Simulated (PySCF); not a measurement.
**One shape, several levels: C2H3ClSSi (SMILES Cl[SiH2]C1=CS1)**

Aim: a comparison of 5 runs (HF/STO-3G, HF/6-31+G*, B3LYP/6-31G*, r2SCAN/6-311+G**, MP2/def2-TZVP) of C2H3ClSSi. The job is set up through a Python script.

The calculation is run with PySCF 2.14.0.

## Step 1: The molecule

C2H3ClSSi: 8 atoms, total charge 0, spin state singlet. As SMILES, `Cl[SiH2]C1=CS1`. Geometry: relaxed at PBE0-D4/def2-TZVP. This is one conformer, not always the lowest.

Bond lengths: Cl1–Si2 2.048 Å, Si2–C3 1.823 Å, C3–C4 1.281 Å, C3–S5 1.901 Å, C4–S5 1.786 Å, Si2–H6 1.478 Å, Si2–H7 1.479 Å, C4–H8 1.077 Å. Some angles: Cl1–Si2–C3 109.0°, Si2–C3–C4 161.2°, Si2–C3–S5 133.9°, C4–C3–S5 64.9°, C3–C4–S5 74.6°, C3–S5–C4 40.5°, Cl1–Si2–H6 109.3°, Cl1–Si2–H7 109.3°, C3–Si2–H6 109.0°, C3–Si2–H7 109.0°.

## Step 2: Energy and gradient at HF/STO-3G (run 1)

run.py reads:

```python
import pyscf.grad
from pyscf import gto

molecule = gto.M(
    atom='''
Cl  -2.380000   0.899000   0.713200
Si  -0.453800   1.166500   0.070300
C    0.351100  -0.461700  -0.088600
C    0.538800  -1.728300  -0.069800
S    2.087500  -1.027100  -0.617200
H    0.285000   1.973500   1.064700
H   -0.468000   1.827500  -1.252200
H    0.131400  -2.706200   0.124200
''',
    verbose=4,
    max_memory=1860,
    basis='sto-3g',
)

hf = molecule.RHF()
hf.conv_tol = 1e-10
hf.kernel()
if not hf.converged:
    hf = hf.newton().run(hf.mo_coeff, hf.mo_occ)

etot = hf.e_tot
print(f'total energy: {etot:.8f} hartree')
grad = hf.Gradients().kernel()
hf.analyze()
```

The run is started by

```console
OMP_NUM_THREADS=1 python run.py
```

The log of the run:

```text
PySCF version 2.14.0

[... 78 lines left out ...]
Total Energy =                       -1209.852991038777418
[... 10 lines left out ...]
MO #4   energy= -11.0522096410432  occ= 2
[... 8 lines left out ...]
MO #13  energy= -6.24306946216948  occ= 2
[... 8 lines left out ...]
MO #22  energy= -0.664010516972855 occ= 2
[... 8 lines left out ...]
MO #31  energy= -0.204830778252307 occ= 2
[... 8 lines left out ...]
MO #40  energy= 1.14474632189748   occ= 0
[... 51 lines left out ...]
Dipole moment(X, Y, Z, Debye):  1.35105,  0.45126, -0.46774
```

Run time: 5.7 s. Hardware: 1 thread of Intel Xeon at 2.50GHz (Skylake/Cascade Lake), shared host; peak memory 0.12 GiB.

## Step 3: Energy and gradient at HF/6-31+G(d) (spherical functions) (run 2)

job.py reads:

```python
from pyscf import gto, scf

system = gto.M(
    atom='''
Cl    -2.380000     0.899000     0.713200
Si    -0.453800     1.166500     0.070300
C      0.351100    -0.461700    -0.088600
C      0.538800    -1.728300    -0.069800
S      2.087500    -1.027100    -0.617200
H      0.285000     1.973500     1.064700
H     -0.468000     1.827500    -1.252200
H      0.131400    -2.706200     0.124200
''',
    spin=0,
    charge=0,
    basis='6-31+g*',
    max_memory=1860,
    verbose=4,
)

mf = scf.RHF(system)
mf.conv_tol = 1e-10
mf.kernel()
if not mf.converged:
    mf = mf.newton().run(mf.mo_coeff, mf.mo_occ)

e_tot = mf.e_tot
print('E(%s) = %.9f' % ('HF', e_tot))
grad = mf.nuc_grad_method().kernel()
mf.analyze()
```

The run is started by

```console
OMP_NUM_THREADS=1 python job.py
```

The log of the run:

```text
PySCF version 2.14.0

[... 97 lines left out ...]
MO #8   energy= -8.03308228756966  occ= 2
[... 19 lines left out ...]
MO #28  energy= -0.482729892791614 occ= 2
[... 19 lines left out ...]
MO #48  energy= 0.193282014278216  occ= 0
[... 19 lines left out ...]
MO #68  energy= 0.736830213003712  occ= 0
[... 19 lines left out ...]
MO #88  energy= 1.18922705331798   occ= 0
[... 19 lines left out ...]
MO #108 energy= 3.29109698416021   occ= 0
[... 119 lines left out ...]
Dipole moment(X, Y, Z, Debye): -0.61278, -0.39350,  0.22377
```

It took 58 s on 1 thread of Intel Xeon at 2.50GHz (Skylake/Cascade Lake), shared host; peak memory 0.25 GiB.

## Step 4: Energy and gradient at B3LYP/6-31G(d) (Cartesian functions) (run 3)

job.py reads:

```python
# Cl[SiH2]C1=CS1
import pyscf.grad
from pyscf import gto, dft

mol = gto.M(
    atom='''
Cl  -2.380000   0.899000   0.713200
Si  -0.453800   1.166500   0.070300
C    0.351100  -0.461700  -0.088600
C    0.538800  -1.728300  -0.069800
S    2.087500  -1.027100  -0.617200
H    0.285000   1.973500   1.064700
H   -0.468000   1.827500  -1.252200
H    0.131400  -2.706200   0.124200
''',
    cart=True,
    max_memory=1860,
    charge=0,
    verbose=4,
    basis='6-31g*',
)

ks = dft.RKS(mol, xc='b3lyp')
ks.conv_tol = 1e-10
ks.grids.level = 5
ks.kernel()
if not ks.converged:
    ks = ks.newton().run(ks.mo_coeff, ks.mo_occ)

energy = ks.e_tot
print(f'total energy: {energy:.8f} hartree')
grad = ks.Gradients().kernel()
ks.analyze()
```

The run is started by

```console
OMP_NUM_THREADS=1 python job.py
```

The log of the run:

```text
PySCF version 2.14.0

[... 104 lines left out ...]
MO #3   energy= -66.1943157932457  occ= 2
[... 17 lines left out ...]
MO #21  energy= -0.613642832470943 occ= 2
[... 17 lines left out ...]
MO #39  energy= 0.125149474827429  occ= 0
[... 17 lines left out ...]
MO #57  energy= 0.647063817641893  occ= 0
[... 17 lines left out ...]
MO #75  energy= 1.13824070520341   occ= 0
[... 17 lines left out ...]
MO #93  energy= 4.25383459268501   occ= 0
[... 104 lines left out ...]
Dipole moment(X, Y, Z, Debye): -0.50918, -0.35758,  0.18786
```

Wall time 69 s (1 thread of Intel Xeon at 2.50GHz (Skylake/Cascade Lake), shared host); peak memory 0.92 GiB.

Run 4 isn't shown in full; the table further down has it.

## Step 5: Energy and forces at MP2/def2-TZVP (run 5)

job.py reads:

```python
# Cl[SiH2]C1=CS1
from pyscf import gto, mp

mol = gto.Mole()
mol.atom = '''
Cl    -2.380000     0.899000     0.713200
Si    -0.453800     1.166500     0.070300
C      0.351100    -0.461700    -0.088600
C      0.538800    -1.728300    -0.069800
S      2.087500    -1.027100    -0.617200
H      0.285000     1.973500     1.064700
H     -0.468000     1.827500    -1.252200
H      0.131400    -2.706200     0.124200
'''
mol.spin = 0
mol.basis = 'def2-tzvp'
mol.max_memory = 1860
mol.verbose = 4
mol.charge = 0
mol.build()

mf = mol.RHF()
mf.conv_tol = 1e-10
mf.kernel()
if not mf.converged:
    mf = mf.newton().run(mf.mo_coeff, mf.mo_occ)

pt = mp.MP2(mf, frozen=17).run()
etot = pt.e_tot
print('E = %.10f Eh' % etot)
grad = pt.nuc_grad_method().kernel()
dip = mf.dip_moment()
pop, q = mf.mulliken_pop()
```

The run is started by

```console
OMP_NUM_THREADS=1 python job.py
```

The log of the run:

```text
PySCF version 2.14.0

[... 70 lines left out ...]
converged SCF energy = -1223.47164316573
[... 17 lines left out ...]
Dipole moment(X, Y, Z, Debye): -0.89645, -0.41311,  0.31720
[... 200 lines left out ...]
charge of    7H =      0.20102
```

Run time: 6.7 min. Hardware: 1 thread of Intel Xeon at 2.50GHz (Skylake/Cascade Lake), shared host; peak memory 2.7 GiB.

## Step 6: Overview of the runs

```tsv
run	level	Cartesian functions	integration grid	energy (Eh)	dipole moment (D) of the reference	HOMO energy (eV)	LUMO energy (eV)	wall time
1	HF/STO-3G	no	–	-1209.852991	1.50	-5.57	7.58	5.7 s
2	HF/6-31+G* (spherical functions)	no	–	-1223.350130	0.76	-8.50	1.41	58 s
3	B3LYP/6-31G* (Cartesian functions)	yes	5	-1225.853604	0.65	-5.52	-1.22	69 s
4	r2SCAN/6-311+G**	no	5	-1225.769773	0.79	-4.99	-2.22	3.1 min
5	MP2/def2-TZVP	no	–	-1224.242925	1.04	-8.40	2.41	6.7 min
```

## Step 7: Summary of results

```
                                           quantity           value
                                run 5: total energy  -1224.24292 Eh
        run 5: dipole moment (Hartree–Fock density)          1.04 D
         run 5: HOMO energy (Hartree–Fock orbitals)        -8.40 eV
         run 5: LUMO energy (Hartree–Fock orbitals)         2.41 eV
       run 5: HOMO–LUMO gap (Hartree–Fock orbitals)        10.82 eV
run 5: correlation energy (17 core orbitals frozen)      -771.3 mEh
                    run 5: largest force on an atom      0.981 eV/Å
```

**Reading.** Over runs 1, 2, 3, 4 the dipole moment (its size) runs from 0.65 D (B3LYP/6-31G*) to 1.50 D (HF/STO-3G). The two ends differ in method and basis. The two dipoles point in opposite directions. Over runs 1, 2, 3, 4 the HOMO–LUMO gap runs from 2.77 eV (r2SCAN/6-311+G**) to 13.15 eV (HF/STO-3G). Totals of different functionals can't be ranked against each other. In run 1 the basis is minimal, so the values are rough. All runs together took 12 min, the longest 6.7 min.
